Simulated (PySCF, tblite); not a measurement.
# C₃H₁₁NSeSi₃: geometry, infrared bands and NMR shifts

What infrared bands and NMR shifts should C₃H₁₁NSeSi₃ (`CC[Si@@]([SiH3])(C#N)[Se][SiH3]`) show?

Computed with tblite 0.8.0 and PySCF 2.14.0, with density-fitted response routines of our own, on a single molecule in the gas phase. Atoms count from 0, in the outputs and in this text.

### Step 1. Starting geometry

19 atoms, charge 0, multiplicity 1; geometry from: force field or distance geometry start.

Bonds of the start (Å): C0–C1 1.52, C1–Si2 1.89, Si2–Si3 2.23, Si2–C4 1.81, C4–N5 1.16, Si2–Se6 2.28, Se6–Si7 2.28, C0–H8 1.11, C0–H9 1.12, C0–H10 1.10, C1–H11 1.10, C1–H12 1.10, Si3–H13 1.46, Si3–H14 1.48, Si3–H15 1.48, Si7–H16 1.47, Si7–H17 1.46, Si7–H18 1.46.

### Step 2. Relaxing the molecule with GFN2-xTB

The job: settings as JSON, then the geometry in Å.

```
{"job": {"kind": "relax", "xc": "GFN2-xTB", "basis": "xTB"}, "charge": 0, "multiplicity": 1}
C     -1.010800     1.814100     0.529300
C     -0.663600     0.950700    -0.676400
Si    -0.141700    -0.786200    -0.133000
Si    -1.928900    -1.845600     0.680800
C      0.445000    -1.704200    -1.576500
N      0.822200    -2.288800    -2.508700
Se     1.477500    -0.725400     1.467100
Si     2.926800     0.426700     0.131600
H     -1.319300     2.820500     0.176500
H     -1.869300     1.370000     1.099400
H     -0.147500     1.930200     1.202600
H      0.172600     1.411300    -1.226000
H     -1.539900     0.867700    -1.334000
H     -2.985600    -1.887300    -0.329900
H     -2.414300    -1.138300     1.887000
H     -1.546900    -3.224500     1.062300
H      3.073900    -0.269300    -1.156200
H      2.409300     1.776800    -0.097500
H      4.230700     0.510700     0.794000
```

Command:

```bash
> OMP_NUM_THREADS=1 python probes_run.py task.json out
```

This one command runs all jobs of the session in turn.

Log:

```text
step      E/eV     max force
  0    -633.86625    3.436
  1    -633.75135    9.030
  2    -634.01608    0.559
  3    -634.04129    0.447
  4    -634.08437    0.392
  5    -634.10146    0.345
  6    -634.12137    0.239
  7    -634.12944    0.232
  8    -634.13747    0.198
  9    -634.14580    0.246
 10    -634.15544    0.272
 11    -634.16299    0.247
 12    -634.16810    0.212
 13    -634.17204    0.179
 14    -634.17629    0.150
 15    -634.18056    0.175
 16    -634.18461    0.162
 17    -634.18890    0.182
 18    -634.19347    0.181
 19    -634.19710    0.166
 20    -634.19926    0.143
 21    -634.20078    0.131
 22    -634.20251    0.132
 23    -634.20445    0.136
 24    -634.20605    0.119
 25    -634.20701    0.096
 26    -634.20767    0.088
 27    -634.20832    0.083
 28    -634.20893    0.069
 29    -634.20940    0.072
 30    -634.20979    0.058
 31    -634.21021    0.064
 32    -634.21069    0.076
 33    -634.21113    0.063
 34    -634.21148    0.051
 35    -634.21177    0.044
 36    -634.21207    0.054
 37    -634.21241    0.068
 38    -634.21276    0.073
 39    -634.21314    0.067
 40    -634.21352    0.053
 41    -634.21389    0.040
 42    -634.21424    0.043
 43    -634.21457    0.048
 44    -634.21496    0.062
 45    -634.21546    0.058
 46    -634.21610    0.062
 47    -634.21680    0.066
 48    -634.21738    0.055
 49    -634.21771    0.048
 50    -634.21786    0.030
 51    -634.21797    0.028
 52    -634.21810    0.035
 53    -634.21827    0.053
 54    -634.21846    0.048
 55    -634.21859    0.024
 56    -634.21866    0.018
 57    -634.21871    0.022
 58    -634.21877    0.031
 59    -634.21887    0.030
 60    -634.21900    0.030
 61    -634.21915    0.036
 62    -634.21932    0.038
 63    -634.21952    0.045
 64    -634.21972    0.037
 65    -634.21986    0.022
 66    -634.21993    0.020
 67    -634.21998    0.018
 68    -634.22004    0.023
 69    -634.22010    0.023
 70    -634.22015    0.018
 71    -634.22020    0.019
 72    -634.22024    0.019
 73    -634.22029    0.021
 74    -634.22033    0.019
 75    -634.22036    0.009
```

The steps of the relaxation: (not every step is listed) (the energy doesn't fall at every step)

| step | energy from step 0 (eV) | largest force (eV/Å) |
| --- | --- | --- |
| 0 | 0.0000 | 3.4357 |
| 1 | 0.1149 | 9.0299 |
| 2 | -0.1498 | 0.5592 |
| 3 | -0.1750 | 0.4472 |
| 4 | -0.2181 | 0.3919 |
| 5 | -0.2352 | 0.3451 |
| 6 | -0.2551 | 0.2388 |
| 7 | -0.2632 | 0.2324 |
| 8 | -0.2712 | 0.1982 |
| 14 | -0.3100 | 0.1496 |
| 20 | -0.3330 | 0.1425 |
| 26 | -0.3414 | 0.0879 |
| 32 | -0.3444 | 0.0762 |
| 38 | -0.3465 | 0.0728 |
| 44 | -0.3487 | 0.0616 |
| 50 | -0.3516 | 0.0297 |
| 56 | -0.3524 | 0.0177 |
| 62 | -0.3531 | 0.0380 |
| 68 | -0.3538 | 0.0229 |
| 70 | -0.3539 | 0.0175 |
| 71 | -0.3539 | 0.0190 |
| 72 | -0.3540 | 0.0193 |
| 73 | -0.3540 | 0.0211 |
| 74 | -0.3541 | 0.0188 |
| 75 | -0.3541 | 0.0095 |

Distances of close pairs at the start and the end, largest changes first:

| bond | before (Å) | after (Å) | change (Å) |
| --- | --- | --- | --- |
| Si2–Si3 | 2.231 | 2.339 | +0.107 |
| Si2–C4 | 1.808 | 1.878 | +0.070 |
| Si2–Se6 | 2.277 | 2.345 | +0.067 |
| C0–H9 | 1.122 | 1.088 | -0.034 |
| C1–Si2 | 1.893 | 1.920 | +0.027 |
| C0–H8 | 1.110 | 1.088 | -0.022 |
| Si3–H15 | 1.481 | 1.460 | -0.020 |
| C4–N5 | 1.163 | 1.146 | -0.017 |

The end geometry stands in the next job.

### Step 3. Harmonic vibrations with GFN2-xTB

The job: settings as JSON, then the geometry in Å.

```
{"job": {"kind": "ir", "xc": "GFN2-xTB", "basis": "xTB"}, "charge": 0, "multiplicity": 1}
C     -1.055831     1.900282     0.434613
C     -0.697275     0.989966    -0.732821
Si    -0.294840    -0.792629    -0.144401
Si    -2.013357    -2.031910     0.845717
C      0.413155    -1.600778    -1.685115
N      0.855826    -2.116960    -2.607783
Se     1.521109    -0.669437     1.333512
Si     3.100187     0.452040     0.134000
H     -1.213558     2.922055     0.094837
H     -1.965411     1.559384     0.925480
H     -0.254599     1.908094     1.172869
H      0.159068     1.406433    -1.269233
H     -1.526973     0.960040    -1.440480
H     -3.133998    -2.090861    -0.094909
H     -2.475000    -1.373591     2.068395
H     -1.592770    -3.393793     1.163494
H      3.187616    -0.176740    -1.176216
H      2.677866     1.846607     0.027787
H      4.298980     0.311049     0.942791
```

Log:

```text
mode    cm-1     km/mol
  1     -29.3      0.03
  2      21.6      3.22
  3      52.0      0.27
  4      60.7      2.45
  5      65.6      5.73
  6      72.0      1.92
  7      85.1      4.54
  8      98.2      2.87
  9     103.4      1.82
 10     133.0     10.54
 11     236.0      0.96
 12     264.7     39.03
 13     287.5      2.72
 14     309.4     23.04
 15     330.3     16.84
 16     361.3     34.96
 17     427.8     52.32
 18     442.1     20.62
 19     458.9      7.59
 20     521.8     37.46
 21     536.7     25.25
 22     624.4     19.51
 23     683.9     39.10
 24     725.2    234.63
 25     744.9    454.10
 26     756.2    905.88
 27     764.5     17.08
 28     779.3    108.21
 29     782.5    155.59
 30     788.3    164.45
 31     970.9     17.00
 32    1015.2      5.46
 33    1072.8     10.57
 34    1230.7      3.93
 35    1268.1      1.94
 36    1421.2      4.38
 37    1468.3      3.18
 38    1502.9      1.35
 39    1508.3      2.96
 40    2252.6    232.23
 41    2260.9    225.29
 42    2276.5    185.33
 43    2287.9    260.96
 44    2322.5    115.73
 45    2329.6    118.24
 46    2351.9    233.29
 47    2953.8     30.96
 48    2979.2     15.54
 49    3011.7     39.29
 50    3022.8     34.44
 51    3030.1     21.65
```

The strongest bands and the atoms that carry them (share of the mass-weighted mode):

| cm⁻¹ | km/mol | atoms |
| --- | --- | --- |
| 725 | 234.6 | H11 28 %, H12 27 %, C1 15 % |
| 745 | 454.1 | H18 45 %, H16 41 % |
| 756 | 905.9 | H18 22 %, H14 16 %, H13 16 %, H17 15 % |
| 2253 | 232.2 | H13 93 % |
| 2261 | 225.3 | H14 93 % |
| 2276 | 185.3 | H17 96 % |
| 2288 | 261.0 | H15 95 % |
| 2352 | 233.3 | H18 94 % |

### Step 4. Shielding tensors: PBE0/pcSseg-1

Settings changed since step 3:

```diff
@@ -1,2 +1,2 @@
-{"job": {"kind": "ir", "xc": "GFN2-xTB", "basis": "xTB"}, "charge": 0, "multiplicity": 1}
+{"job": {"kind": "nmr", "xc": "PBE0", "basis": "pcSseg-1"}, "charge": 0, "multiplicity": 1}
 C     -1.055831     1.900282     0.434613
```

Method: GIAO PBE0/pcSseg-1 NMR shielding, non-relativistic, gas phase.

Log:

```text
coarse grid: 74424 points
cycle   1  E = -3444.5237576407  dE = -6.033e-01  |g| = 7.973e-01  |ddm| = 4.120e+00
cycle   2  E = -3444.4145453365  dE =  1.092e-01  |g| = 9.081e-01  |ddm| = 1.065e+00
cycle   3  E = -3444.5484604327  dE = -1.339e-01  |g| = 4.746e-01  |ddm| = 8.723e-01
cycle   4  E = -3444.5954198860  dE = -4.696e-02  |g| = 7.811e-02  |ddm| = 2.864e-01
cycle   5  E = -3444.5967190650  dE = -1.299e-03  |g| = 2.205e-02  |ddm| = 7.711e-02
cycle   6  E = -3444.5968333131  dE = -1.142e-04  |g| = 3.772e-03  |ddm| = 2.403e-02
cycle   7  E = -3444.5968369416  dE = -3.628e-06  |g| = 1.436e-03  |ddm| = 5.927e-03
final grid: 152560 points
cycle   8  E = -3444.5969213528  dE =  1.302e-07  |g| = 1.736e-03  |ddm| = 4.360e-03
cycle   9  E = -3444.5969208347  dE =  5.181e-07  |g| = 2.279e-03  |ddm| = 4.244e-03
cycle  10  E = -3444.5969220416  dE = -1.207e-06  |g| = 3.428e-04  |ddm| = 2.440e-03
cycle  11  E = -3444.5969220673  dE = -2.566e-08  |g| = 6.878e-05  |ddm| = 2.433e-04
cycle  12  E = -3444.5969220685  dE = -1.199e-09  |g| = 7.195e-06  |ddm| = 7.129e-05
cycle  13  E = -3444.5969220685  dE = -1.455e-11  |g| = 2.273e-06  |ddm| = 7.605e-06
converged SCF energy = -3444.5969220685

GIAO shielding tensors (ppm)
atom      isotropic    diamagn.    paramagn.     s11        s22        s33       span
  0 C      177.398     248.703     -71.305    171.289    173.522    187.381     16.093
  1 C      171.004     255.016     -84.012    162.144    171.912    178.956     16.812
  2 Si     364.256     880.909    -516.653    299.215    393.000    400.554    101.339
  3 Si     459.151     879.426    -420.276    446.652    457.457    473.343     26.691
  4 C       62.094     264.923    -202.829    -56.251    -48.241    290.772    347.023
  5 N      -96.116     338.950    -435.066   -292.938   -270.248    274.837    567.775
  6 Se    2318.353    3004.870    -686.517   2167.079   2211.991   2575.989    408.910
  7 Si     413.782     880.417    -466.635    382.700    404.510    454.136     71.436
  8 H       30.316      29.112       1.204     25.234     26.879     38.836     13.602
  9 H       31.047      30.965       0.082     25.904     29.612     37.625     11.721
 10 H       30.090      31.894      -1.805     23.990     32.107     34.172     10.181
 11 H       30.338      34.047      -3.710     26.372     29.218     35.423      9.051
 12 H       30.446      32.229      -1.783     25.656     28.615     37.066     11.409
 13 H       28.026      28.066      -0.039     24.253     25.650     34.176      9.923
 14 H       28.025      28.600      -0.576     24.210     26.725     33.139      8.929
 15 H       27.971      27.857       0.114     24.093     26.157     33.664      9.571
 16 H       26.657      29.940      -3.283     22.095     25.394     32.483     10.388
 17 H       26.979      30.105      -3.126     21.910     25.744     33.283     11.372
 18 H       27.088      28.752      -1.664     22.420     24.467     34.376     11.956
```

It took 70 s on 1 thread of Arm Neoverse V1, shared host; peak memory 1.1 GiB.

The references, computed at this level on geometries of the same kind, shield at (ppm): 1H TMS 31.72, 13C TMS 186.9, 29Si TMS 349.2, 15N NH3 267.7, 77Se Me2Se 1758. Their shielding less the atom's gives the shift. The references are single molecules in the gas phase, so shifts against H2O, NH3, PH3, H3PO4 or CFCl3 are not on the usual liquid scales and can be off by tens of ppm. Atoms listed in one row are averaged.

| atoms | environment | σ (ppm) | δ (ppm) |
| --- | --- | --- | --- |
| C4 | nitrile carbon | 62.1 | 124.8 |
| C1 | sp3 CH2 bonded to Si | 171.0 | 15.9 |
| C0 | methyl carbon | 177.4 | 9.5 |
| H16, H17, H18 | hydrogen on a silicon bonded to Se | 26.91 | 4.81 |
| H13, H14, H15 | hydrogen on a silicon bonded to Si | 28.01 | 3.71 |
| H11 | hydrogen on an sp3 CH2 bonded to Si | 30.34 | 1.38 |
| H12 | hydrogen on an sp3 CH2 bonded to Si | 30.45 | 1.27 |
| H8, H9, H10 | hydrogen on a methyl carbon | 30.48 | 1.23 |
| Si2 | silicon bonded to 2 C, Se, Si | 364.3 | -15.1 |
| Si7 | silicon bonded to Se, 3 H | 413.8 | -64.6 |
| Si3 | silicon bonded to Si, 3 H | 459.2 | -110.0 |
| N5 | nitrile nitrogen | -96.1 | 363.8 |
| Se6 | selenium bonded to 2 Si | 2318 | -560 |

Charges from the same density, by scheme (e):

| atoms | Mulliken | IAO | Hirshfeld | ESP fit |
| --- | --- | --- | --- | --- |
| C0 | -0.29 | -0.41 | -0.12 | -0.23 |
| C1 | -0.55 | -0.51 | -0.15 | 0.04 |
| Si2 | 0.60 | 0.61 | 0.30 | 0.10 |
| Si3 | 0.31 | 0.32 | 0.24 | 0.38 |
| C4 | -0.19 | -0.15 | -0.04 | 0.19 |
| N5 | -0.21 | -0.20 | -0.20 | -0.39 |
| Se6 | -0.59 | -0.34 | -0.13 | -0.28 |
| Si7 | 0.50 | 0.50 | 0.29 | 0.25 |

Mayer bond orders: C0–C1 1.05, C1–Si2 0.92, Si2–Si3 0.90, Si2–C4 0.78, C4–N5 2.91, Si2–Se6 0.97, Se6–Si7 0.90.

### Step 5. Outcome

| quantity | value |
| --- | --- |
| strongest single infrared mode (GFN2-xTB) | 756 cm⁻¹, 906 km/mol |
| zero-point energy (GFN2-xTB) | 77.3 kcal/mol |
| 13C shifts against TMS (PBE0/pcSseg-1) | 124.8, 15.9, 9.5 ppm |
| 1H shifts against TMS (PBE0/pcSseg-1, means over atoms taken as alike) | 4.81, 3.71, 1.38, 1.27, 1.23 ppm |
| 29Si shifts against TMS (PBE0/pcSseg-1) | -15.1, -64.6, -110.0 ppm |
| 15N shifts against NH3 (PBE0/pcSseg-1) | 363.8 ppm |
| 77Se shifts against Me2Se (PBE0/pcSseg-1) | -560 ppm |

In words: The optimisation took 75 steps and gained 0.354 eV; among the close pairs (by a distance rule), Si2–Si3 changed most, from 2.231 to 2.339 Å. The lowest mode is imaginary (29i cm⁻¹), so the xTB geometry is not a minimum. The strongest single mode, at 756 cm⁻¹, has its largest shares on H18, H14, H13 and H17 (the list is cut at 4 atoms). GFN2-xTB is a fitted tight-binding method: band positions and strengths are rough. Its intensities can rank the bands wrongly. C4 (nitrile carbon) lies farthest downfield among carbon, at 124.8 ppm; typical of a nitrile. At PBE0/pcSseg-1: The widest tensor belongs to N5: span 568 ppm, with a paramagnetic part of -435 ppm. Spin-orbit coupling is left out, which matters for shieldings and couplings at and beside the heavy atoms.
